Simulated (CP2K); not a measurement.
# TiN2H6O2 (SMILES [NH2][Ti]([NH2])([OH])[OH]) at PM6

What is the energy difference between two shapes of TiN2H6O2 at PM6? 

The results are computed with CP2K 2026.2.

3 further runs of the same task are left out: 2 that didn't finish, 1 set aside as unsound or not needed.

### Step 1. The structure to begin with

TiN2H6O2: 11 atoms, total charge 0, spin state singlet. As SMILES, `[NH2][Ti]([NH2])([OH])[OH]`. The shape comes from a force field and isn't a relaxed structure. This is one conformer, not always the lowest.

Bond lengths: N1–Ti2 1.992 Å, Ti2–N3 2.041 Å, Ti2–O4 2.040 Å, Ti2–O5 1.981 Å, N1–H6 1.101 Å, N1–H7 1.036 Å, N3–H8 1.053 Å, N3–H9 0.996 Å, O4–H10 0.982 Å, O5–H11 1.000 Å. Some angles: N1–Ti2–N3 108.3°, N1–Ti2–O4 110.0°, N1–Ti2–O5 110.5°, N3–Ti2–O4 110.0°, N3–Ti2–O5 109.1°, O4–Ti2–O5 109.0°, Ti2–N1–H6 108.7°, Ti2–N1–H7 109.2°, Ti2–N3–H8 105.8°, Ti2–N3–H9 109.5°.

### Step 2. Energy and gradient at PM6

Contents of calc.inp:

```
&FORCE_EVAL
    METHOD QUICKSTEP
    &DFT
        &QS
            METHOD PM6
            EPS_DEFAULT 1.0E-10
            &SE
                &COULOMB
                    CUTOFF [angstrom] 50
                    RC_RANGE [angstrom] 0
                &END COULOMB
                &EXCHANGE
                    CUTOFF [angstrom] 50
                    RC_RANGE [angstrom] 0
                &END EXCHANGE
            &END SE
        &END QS
        ! cluster boundary conditions
        &POISSON
            PERIODIC NONE
            POISSON_SOLVER ANALYTIC
        &END POISSON
        &SCF
            SCF_GUESS ATOMIC
            EPS_SCF 1.0E-06
            MAX_SCF 150
            &DIAGONALIZATION
                ALGORITHM STANDARD
            &END DIAGONALIZATION
            &MIXING
                METHOD DIRECT_P_MIXING
                ALPHA 0.4
            &END MIXING
        &END SCF
        ! extra output
        &PRINT
            &MOMENTS
                PERIODIC F
                REFERENCE COM
                MAX_MOMENT 1
            &END MOMENTS
            &MO ON
                ENERGIES T
                OCCUPATION_NUMBERS T
                NDIGITS 6
                &EACH
                    QS_SCF 0
                &END EACH
                ADD_LAST NUMERIC
            &END MO
            &HIRSHFELD OFF
            &END HIRSHFELD
        &END PRINT
    &END DFT
    ! structure
    &SUBSYS
        &CELL
            ABC 12.1 12.1 12.1
            PERIODIC NONE
        &END CELL
        &COORD
            N     -1.007300     1.237400     0.451600
            Ti     0.417300    -0.016400    -0.153000
            N      0.397400    -1.647200     1.073700
            O      2.237200     0.901800    -0.062800
            O      0.082000    -0.601000    -2.016000
            H     -1.259500     1.913100    -0.380700
            H     -1.884400     0.707700     0.605900
            H      0.381800    -1.267700     2.055900
            H     -0.442200    -2.163100     0.928700
            H      2.022900     1.751800    -0.506400
            H     -0.879900    -0.873300    -1.976400
        &END COORD
        &TOPOLOGY
            &CENTER_COORDINATES
            &END CENTER_COORDINATES
        &END TOPOLOGY
    &END SUBSYS
    &PRINT
        &FORCES ON
        &END FORCES
    &END PRINT
&END FORCE_EVAL

&GLOBAL
    PROJECT_NAME calc
    RUN_TYPE ENERGY_FORCE
    PRINT_LEVEL MEDIUM
&END GLOBAL
```

Run with:

```console
$ OMP_NUM_THREADS=1 cp2k.psmp -i calc.inp -o calc.out
```

The program printed:

```text
CP2K| version string:                                       CP2K version 2026.2
[...]
 GLOBAL| Method name                                                        CP2K
[...]
 GLOBAL| Run type                                                   ENERGY_FORCE
[...]
                             - Atoms:                                         11
[...]
                             - Spherical basis functions:                     31
[...]
 Number of electrons:                                                         32
[...]
     1 P_Mix/Diag. 0.40E+00    0.0     0.81148126       -32.9554259976 -3.30E+01
[...]
    23 DIIS/Diag.  0.23E-06    0.0     0.00000059       -40.1424973358 -2.01E-11
  *** SCF run converged in    23 steps ***
  Core-core repulsion energy [eV]:                           2124.31826668515487
  Core Hamiltonian energy [eV]:                             -1838.80276789858840
  Two-electron integral energy [eV]:                        -2755.69680550156863
  Electronic energy [eV]:                                   -3216.65117064937249
  Total energy [eV]:                                        -1092.33290396421762
  Atomic reference energy [eV]:                              1088.49104399212933
  Heat of formation [kcal/mol]:                               -88.59540266919531
[...]
 SE_DIPOLE| Moment [Debye]          5.93562059      -0.72587745      -0.27882330
 SE_DIPOLE| Derivative [a.u.]       0.00000000       0.00000000       0.00000000
 ENERGY| Total FORCE_EVAL ( QS ) energy [hartree]            -40.142497335763231
 FORCES| Atomic forces [hartree/bohr]
 FORCES|   Atom     x               y               z               |f|
 FORCES|      1 -7.32490393E-03 -1.69236495E-02 -5.74849923E-02   6.03704271E-02
 FORCES|      2  6.09882844E-02 -7.70867028E-03  7.31852857E-03   6.19076351E-02
 FORCES|      3 -1.89189061E-02  6.11730709E-02 -1.25729034E-02   6.52544827E-02
 FORCES|      4 -5.80716324E-02 -1.55307588E-02 -1.00932195E-02   6.09540157E-02
 FORCES|      5 -1.69633018E-02  9.68829977E-03  4.41386478E-02   4.82683850E-02
 FORCES|      6  8.34332250E-03 -8.74243736E-03  3.19602104E-02   3.41686448E-02
 FORCES|      7 -2.56164024E-04  1.26824538E-02  1.37067075E-02   1.86757619E-02
 FORCES|      8  8.59005183E-03 -1.26533488E-02 -6.37532672E-03   1.65692793E-02
 FORCES|      9 -2.44724059E-03 -2.38634749E-02  3.40272112E-03   2.42287625E-02
 FORCES|     10  1.55372691E-02  4.05377860E-03  3.09501539E-03   1.63529500E-02
 FORCES|     11  1.05232210E-02 -2.17526334E-03 -1.70953888E-02   2.01921338E-02
 FORCES| Sum     2.15105711E-16 -7.63278329E-17  2.22044605E-16
 FORCES| Total atomic force                                       3.18433999E-16
[...]
```

It took 0.87 s on 1 thread of AMD EPYC 9R45 (Zen 5), shared host; peak memory 0.19 GiB.

### Step 3. The distorted shape at the same level

Contents of qs.inp:

```
&FORCE_EVAL
 METHOD Quickstep
 &DFT
  CHARGE 0
  MULTIPLICITY 1
  &QS
   METHOD PM6
   EPS_DEFAULT 1.0E-10
   &SE
    &COULOMB
     CUTOFF [angstrom] 50
     RC_RANGE [angstrom] 0
    &END COULOMB
    &EXCHANGE
     CUTOFF [angstrom] 50
     RC_RANGE [angstrom] 0
    &END EXCHANGE
   &END SE
  &END QS
  # cluster boundary conditions
  &POISSON
   PERIODIC NONE
   POISSON_SOLVER ANALYTIC
  &END POISSON
  # self-consistent field
  &SCF
   SCF_GUESS ATOMIC
   EPS_SCF 1.0E-06
   MAX_SCF 150
   &DIAGONALIZATION
    ALGORITHM STANDARD
   &END DIAGONALIZATION
   &MIXING
    METHOD DIRECT_P_MIXING
    ALPHA 0.4
   &END MIXING
  &END SCF
  # extra output
  &PRINT
   &MOMENTS
    PERIODIC F
    REFERENCE COM
    MAX_MOMENT 1
   &END MOMENTS
   &MO ON
    ENERGIES T
    OCCUPATION_NUMBERS T
    NDIGITS 6
    &EACH
     QS_SCF 0
    &END EACH
    ADD_LAST NUMERIC
   &END MO
   &HIRSHFELD OFF
   &END HIRSHFELD
  &END PRINT
 &END DFT
 &SUBSYS
  &CELL
   ABC [angstrom] 12.1 12 12.1
   PERIODIC NONE
  &END CELL
  &COORD
   N     -0.925821     1.242649     0.444915
   Ti     0.429087    -0.045962    -0.125276
   N      0.431108    -1.638032     1.055995
   O      2.199498     0.900637    -0.041391
   O      0.139287    -0.582345    -1.989717
   H     -1.217000     1.866868    -0.455240
   H     -1.879695     0.734486     0.687753
   H      0.396384    -1.282890     2.077229
   H     -0.449843    -2.105281     0.951436
   H      2.014614     1.779028    -0.453820
   H     -0.902131    -0.944012    -2.061731
  &END COORD
  &TOPOLOGY
   &CENTER_COORDINATES
   &END CENTER_COORDINATES
  &END TOPOLOGY
 &END SUBSYS
 &PRINT
  &FORCES ON
  &END FORCES
 &END PRINT
&END FORCE_EVAL

&GLOBAL
 PROJECT_NAME qs
 RUN_TYPE ENERGY_FORCE
 PRINT_LEVEL MEDIUM
&END GLOBAL
```

Run with:

```console
$ OMP_NUM_THREADS=1 cp2k.psmp qs.inp > qs.out
```

The program printed:

```text
CP2K| version string:                                       CP2K version 2026.2
[...]
 GLOBAL| Method name                                                        CP2K
[...]
 GLOBAL| Run type                                                   ENERGY_FORCE
[...]
                             - Atoms:                                         11
[...]
                             - Spherical basis functions:                     31
[...]
 Number of electrons:                                                         32
[...]
     1 P_Mix/Diag. 0.40E+00    0.0     0.81558653       -33.0432026333 -3.30E+01
[...]
    22 DIIS/Diag.  0.20E-06    0.0     0.00000051       -40.1386272659 -1.55E-11
  *** SCF run converged in    22 steps ***
  Core-core repulsion energy [eV]:                           2133.27868151934672
  Core Hamiltonian energy [eV]:                             -1837.29726967797774
  Two-electron integral energy [eV]:                        -2776.41801169654082
  Electronic energy [eV]:                                   -3225.50627552624837
  Total energy [eV]:                                        -1092.22759400690143
  Atomic reference energy [eV]:                              1088.49104399212933
  Heat of formation [kcal/mol]:                               -86.16689716892253
[...]
 SE_DIPOLE| Moment [Debye]          6.46350598      -0.48041692      -0.29095103
 SE_DIPOLE| Derivative [a.u.]       0.00000000       0.00000000       0.00000000
 ENERGY| Total FORCE_EVAL ( QS ) energy [hartree]            -40.138627265873730
 FORCES| Atomic forces [hartree/bohr]
 FORCES|   Atom     x               y               z               |f|
 FORCES|      1 -4.73198052E-02 -2.27662651E-02 -5.43025761E-02   7.55396357E-02
 FORCES|      2  6.13550717E-02  7.80772858E-04 -6.53978214E-03   6.17075618E-02
 FORCES|      3 -2.52807052E-02  5.09592799E-02  1.26535667E-02   5.82758527E-02
 FORCES|      4 -5.22418619E-02 -1.03279045E-02 -1.10286244E-02   5.43829780E-02
 FORCES|      5 -5.73941932E-02 -7.36328468E-03  3.48849046E-02   6.75667666E-02
 FORCES|      6  1.31002439E-02 -1.33176413E-02  4.08275976E-02   4.48984263E-02
 FORCES|      7  2.89104092E-02  2.65739261E-02  4.60522645E-03   3.95372410E-02
 FORCES|      8  1.39816973E-02 -1.27764036E-02 -1.69280683E-02   2.54024377E-02
 FORCES|      9 -2.78943480E-03 -2.54199081E-02 -1.62325874E-03   2.56239662E-02
 FORCES|     10  1.56906506E-02 -4.53272733E-04  5.28895140E-03   1.65642682E-02
 FORCES|     11  5.19879276E-02  1.41107011E-02 -7.83793715E-03   5.44361072E-02
 FORCES| Sum    -9.99200722E-16  2.60208521E-16  6.80011603E-16
 FORCES| Total atomic force                                       1.23633585E-15
[...]
```

Wall time 0.86 s (1 thread of AMD EPYC 9R45 (Zen 5), shared host); peak memory 0.19 GiB.

### Step 4. Summary of results

Level: PM6.

| quantity | value |
| --- | --- |
| first shape: total energy | -40.14250 Eh |
| first shape: dipole moment | 5.99 D |
| first shape: HOMO energy | -10.08 eV |
| first shape: heat of formation at this unrelaxed shape | -88.6 kcal/mol |
| first shape: largest force on an atom | 3.356 eV/Å |
| distorted shape: total energy | -40.13863 Eh |
| distorted shape: dipole moment | 6.49 D |
| distorted shape: HOMO energy | -10.09 eV |
| distorted shape: heat of formation at this unrelaxed shape | -86.2 kcal/mol |
| distorted shape: largest force on an atom | 3.884 eV/Å |
| energy change with the atoms displaced | 0.105 eV |

With the atoms displaced the energy rises by 0.11 eV (10.2 kJ/mol). The first shape isn't relaxed at this level, so the change isn't measured from a minimum. The largest force (first shape) is 3.36 eV/Å: the shape isn't a stationary point for this species at this level.
